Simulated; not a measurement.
**BGeH (singlet): wave-function methods side by side at angle Ge1–B2–H3 = 156.6°, cc-pVTZ**

An exercise on one series of results from a longer session: the logs are not shown, and one member is left open.

Method: cc-pVTZ, core rule «outside noble gas», up to 15 orbitals frozen; program: unnamed code, Gaussian basis.

The runs, in order: UHF; CCSD(T) on RHF; CCSD(T) on UHF; BCCD(T) on RHF; CISD; CCSDT(Q) on RHF; CASSCF and NEVPT2, 8 electrons in 9 orbitals.

19 further runs of the same task are left out: 13 that didn't finish, 6 set aside as unsound or not needed.

## The geometry

The geometry derives from a PBE0/def2-TZVP stationary point (not a proven minimum). One angle is set to the value named; bond lengths are kept. No spin-orbit coupling is included. The filled d shell of Ge may be among the frozen orbitals whatever the setting's name suggests; the logs give the count.

3 atoms, charge 0, spin multiplicity 1.

Atoms are counted from 1 here; the program's logs count them from 0.

Bond lengths: Ge1–B2 1.963 Å, B2–H3 1.188 Å. Angles: Ge1–B2–H3 156.6°.

Set-up of the first run:

in.yaml reads:

```yaml
crystal:
  periodic: [false, false, false]
  atoms:
    - {symbol: Ge, position_ang: [0.185062, 0.000000, 1.669075]}
    - {symbol: B, position_ang: [-0.212971, 0.000000, -0.252953]}
    - {symbol: H, position_ang: [0.027909, 0.000000, -1.416122]}
basis:
  gaussian: {orbitals: cc-pVTZ}
magnetization: {spin_polarized: true, initial_magnetization: 0}
hamiltonian: {xc: hf}
output: {orbitals: {seedname: orbitals}}
```

Command:

```console
$ dft run in.yaml --threads 1 --pin off --events-out ev --progress --plain --max-ram 2393MiB
```

Steps of the session up to this table: UHF; CCSD(T) on RHF; CCSD(T) on UHF; BCCD(T) on RHF; CISD; CCSDT(Q) on RHF; CASSCF and NEVPT2, 8 electrons in 9 orbitals.

One table of the session follows, with a row left open; its other results are not shown here.

It belongs to the step «Misses and costs». 

| method | from RCCSDT(Q) (meV) |
| --- | --- |
| RHF | +5903.5 |
| UHF | +4971.8 |
| RMP2 | +1311.8 |
| UMP2 | ? |
| CISD | +879.8 |
| RCCSD | +450.5 |
| UCCSD | +12.5 |
| RCCSD(T) | +167.1 |
| UCCSD(T) | -249.3 |
| BCCD(T) | +167.7 |
| RCCSDT | +74.6 |
| RCCSDT(Q) | 0 |
| CASSCF valence | +3353.1 |
| NEVPT2 valence | +974.8 |

Q: Estimate the row for UMP2 from the others.

The run gave: from RCCSDT(Q) (meV): +882.6. In the column «from RCCSDT(Q) (meV)» it lies between CISD (+879.8) and NEVPT2 valence (+974.8).

The program flags UCCSD(T), RCCSDT(Q) as in doubt (see the logs), so the zero of the table is itself unsure.

To keep in mind: The determinant is far from a pure spin state, so its energy mixes those of several spin states (harmless only where they are near-degenerate, as at dissociation). The report flags that the cluster equations may have other roots. The program flags UCCSD(T), RCCSDT(Q) as in doubt, so the zero of the table is itself unsure. Warnings: restricted reference is unstable; spin contamination; large T1 diagnostic. Restricted and unrestricted rows rest on different reference determinants; where their highest levels disagree by more than a few hundredths of an eV, they describe different states and don't form one ladder. Warnings in the runs' records: large orbital response.

Cost: 7 timed runs behind this (inputs of 3 atoms) needed 13 s to 2.9 min of wall time each (median 26 s), on one thread of Intel Xeon Platinum 8259CL. Among them: BCCD(T)/cc-pVTZ, 21 s; CCSDT(Q)/cc-pVTZ, 83 s; CCSD(T)/cc-pVTZ (2 runs), 26 s to 2.9 min each. This isn't a like-for-like benchmark. The hosts were shared, and the program was a development build.
